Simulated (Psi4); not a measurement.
**GaHF (SMILES [F][GaH]): U-wB97M-V/def2-TZVPP**

What is the vertical ionisation energy of GaHF at U-wB97M-V/def2-TZVPP? 

Program for the calculation: Psi4 1.11.

2 further runs of the same task are left out: 2 set aside as unsound or not needed.

### Step 1. The molecule

The species is GaHF (3 atoms), meant as a doublet with charge 0. SMILES: `[F][GaH]`. Geometry: relaxed at PBE0-D4/def2-TZVP.

Bond lengths: F1–Ga2 1.767 Å, Ga2–H3 1.610 Å. Angles: F1–Ga2–H3 114.1°.

### Step 2. A single-point energy at U-wB97M-V/def2-TZVPP

job.py

```python
import psi4

psi4.set_memory(1600000000)
psi4.set_num_threads(1)
psi4.set_output_file('psi4.out', False)

molecule = psi4.geometry("""
0 2
F
Ga 1 1.767263
H 2 1.609656 1 114.09323
symmetry c1
""")

psi4.set_options({
    'basis': 'def2-TZVPP',
    'reference': 'uks',
    'puream': True,
    'e_convergence': 1e-09,
    'd_convergence': 1e-08,
    'scf_type': 'pk',
    'dft_radial_points': 99,
    'dft_spherical_points': 590,
    'maxiter': 200,
})

E, wfn = psi4.energy("wb97m-v", molecule=molecule, return_wfn=True)
print(f'total energy {E:.8f} hartree = {E * 27.211386:.5f} eV')
```

Launch:

```sh
$ python job.py
```

psi4.out:

```text
[...]
  Running in c1 symmetry.
[...]
  Nuclear repulsion =   95.413144264893646
[...]
  Multiplicity = 2
[...]
  Nalpha       = 21
  Nbeta        = 20
[...]
    Number of basis functions: 93
[...]
   @UKS iter   1: -2023.42917873792294   -2.13785e+00   3.40194e-02 DIIS/ADIIS
[...]
   @UKS iter  14: -2025.20634221844557   -3.41061e-12   3.06422e-09 DIIS
[...]
   @S^2 Observed:                7.546277765E-01
[...]
    Orbital Energies [Eh]
    ---------------------
    Alpha Occupied:
       1A   -373.155189     2A    -46.212688     3A    -40.853676
       4A    -40.851600     5A    -40.849966     6A    -24.848436
       7A     -5.693376     8A     -3.946831     9A     -3.940106
      10A     -3.936865    11A     -1.257171    12A     -0.972269
      13A     -0.970464    14A     -0.968243    15A     -0.965410
      16A     -0.961019    17A     -0.581518    18A     -0.502122
      19A     -0.492446    20A     -0.471285    21A     -0.311703
    Alpha Virtual:
      22A      0.000345    23A      0.076087    24A      0.125450
      25A      0.216931    26A      0.230933    27A      0.252290
[...]
  @UKS Final Energy: -2025.20634221844557
   => Energetics <=
    Nuclear Repulsion Energy =             95.4131442648936456
    One-Electron Energy =               -3014.3296172362151992
    Two-Electron Energy =                 961.2277761036772290
    DFT Exchange-Correlation Energy =     -67.6908586077476571
    Empirical Dispersion Energy =           0.0000000000000000
    VV10 Nonlocal Energy =                  0.1732132569466421
    Total Energy =                      -2025.2063422184455703
[...]
 Multipole Moments:
 ------------------------------------------------------------------------------------
     Multipole            Electronic (a.u.)      Nuclear  (a.u.)        Total (a.u.)
 ------------------------------------------------------------------------------------
 L = 1.  Multiply by 2.5417464519 to convert [e a0] to [Debye]
 Dipole X            :         -1.5797717            1.4866090           -0.0931627
 Dipole Y            :         -1.0142350            0.1407905           -0.8734445
 Dipole Z            :          0.0000000            0.0000000            0.0000000
 Magnitude           :                                                    0.8783989
[...]
```

On the terminal:

```text
total energy -2025.20634222 hartree = -55108.67151 eV
```

It took 89 s on 1 thread of AMD EPYC 7R43 (Zen 3), shared host; peak memory 0.91 GiB.

### Step 3. The singlet cation, same level

input.json

```json
{
  "schema_name": "qcschema_input",
  "schema_version": 1,
  "molecule": {
    "schema_name": "qcschema_molecule",
    "schema_version": 2,
    "symbols": ["F", "Ga", "H"],
    "geometry": [-2.36593711, 0.85302237, -1.21849541, 0.55255592, 0.88779333, 0.40459036, 1.7925942, -1.86308099, 0.78877168],
    "molecular_charge": 1,
    "molecular_multiplicity": 1,
    "fix_symmetry": "c1",
    "fix_com": true,
    "fix_orientation": true
  },
  "driver": "energy",
  "model": {
    "method": "wb97m-v",
    "basis": "def2-TZVPP"
  },
  "keywords": {
    "puream": true,
    "e_convergence": 1e-09,
    "d_convergence": 1e-08,
    "scf_type": "pk",
    "dft_radial_points": 99,
    "dft_spherical_points": 590
  }
}
```

Launch:

```sh
$ psi4 --qcschema input.json -n 1 --memory 1600MB
```

stdout:

```text
[...]
  Running in c1 symmetry.
[...]
  Nuclear repulsion =   95.413137190110845
[...]
  Multiplicity = 1
[...]
  Nalpha       = 20
  Nbeta        = 20
[...]
    Number of basis functions: 93
[...]
   @RKS iter   1: -2023.28914050509593   -1.99781e+00   3.29914e-02 DIIS/ADIIS
[...]
   @RKS iter  13: -2024.87782951158806   -1.06866e-11   3.35042e-09 DIIS
[...]
    Orbital Energies [Eh]
    ---------------------
    Doubly Occupied:
       1A   -373.484534     2A    -46.539006     3A    -41.180176
       4A    -41.178949     5A    -41.175445     6A    -25.113966
       7A     -6.019852     8A     -4.271982     9A     -4.269715
      10A     -4.260676    11A     -1.510717    12A     -1.297508
      13A     -1.296911    14A     -1.290139    15A     -1.290043
      16A     -1.281598    17A     -0.835961    18A     -0.745498
      19A     -0.739983    20A     -0.724698
[...]
  @RKS Final Energy: -2024.87782951158806
   => Energetics <=
    Nuclear Repulsion Energy =             95.4131371901108452
    One-Electron Energy =               -3001.8085290450276261
    Two-Electron Energy =                 948.8980507657737462
    DFT Exchange-Correlation Energy =     -67.5510046373498483
    Empirical Dispersion Energy =           0.0000000000000000
    VV10 Nonlocal Energy =                  0.1705162149049574
    Total Energy =                      -2024.8778295115880610
[...]
 Multipole Moments:
 ------------------------------------------------------------------------------------
     Multipole            Electronic (a.u.)      Nuclear  (a.u.)        Total (a.u.)
 ------------------------------------------------------------------------------------
 L = 1.  Multiply by 2.5417464519 to convert [e a0] to [Debye]
 Dipole X            :          3.8785372           -2.3716063            1.5069309
 Dipole Y            :        -32.2517130           33.3357136            1.0840006
 Dipole Z            :         -1.4088451            2.3646141            0.9557691
 Magnitude           :                                                    2.0879158
[...]
```

The result, in JSON:

```text
{
 "driver": "energy",
 "model": {
  "method": "wb97m-v",
  "basis": "def2-TZVPP"
 },
 "success": true,
 "return_result": -2024.877829511588,
 "properties": {
  "calcinfo_nbasis": 93,
  "calcinfo_nmo": 93,
  "calcinfo_nalpha": 20,
  "calcinfo_nbeta": 20,
  "calcinfo_natom": 3,
  "nuclear_repulsion_energy": 95.41313719011085,
  "return_energy": -2024.877829511588,
  "scf_one_electron_energy": -3001.8085290450276,
  "scf_two_electron_energy": 948.8980507657737,
  "scf_vv10_energy": 0.17051621490495736,
  "scf_xc_energy": -67.55100463734985,
  "scf_dipole_moment": [1.506930880491347, 1.0840005762861793, 0.9557690993861416],
  "scf_total_energy": -2024.877829511588,
  "scf_iterations": 13
 }
}
```

Wall time 60 s (1 thread of AMD EPYC 7R43 (Zen 3), shared host); peak memory 0.9 GiB.

### Step 4. Outcome

At U-wB97M-V/def2-TZVPP:

```
                                          quantity           value
                        doublet GaHF: total energy  -2025.20634 Eh
                       doublet GaHF: dipole moment          2.23 D
  doublet GaHF: HOMO energy (highest over α and β)        -8.48 eV
   doublet GaHF: LUMO energy (lowest over α and β)        -1.40 eV
                                doublet GaHF: ⟨S²⟩           0.755
                      singlet cation: total energy  -2024.87783 Eh
                       singlet cation: HOMO energy       -19.72 eV
                       singlet cation: LUMO energy        -9.40 eV
                     singlet cation: HOMO–LUMO gap        10.32 eV
vertical ionisation energy (to the singlet cation)        8.939 eV
```

What this shows: The vertical ionisation energy comes to 8.94 eV (863 kJ/mol). Only the singlet of the ionised species was computed; a triplet could lie lower.
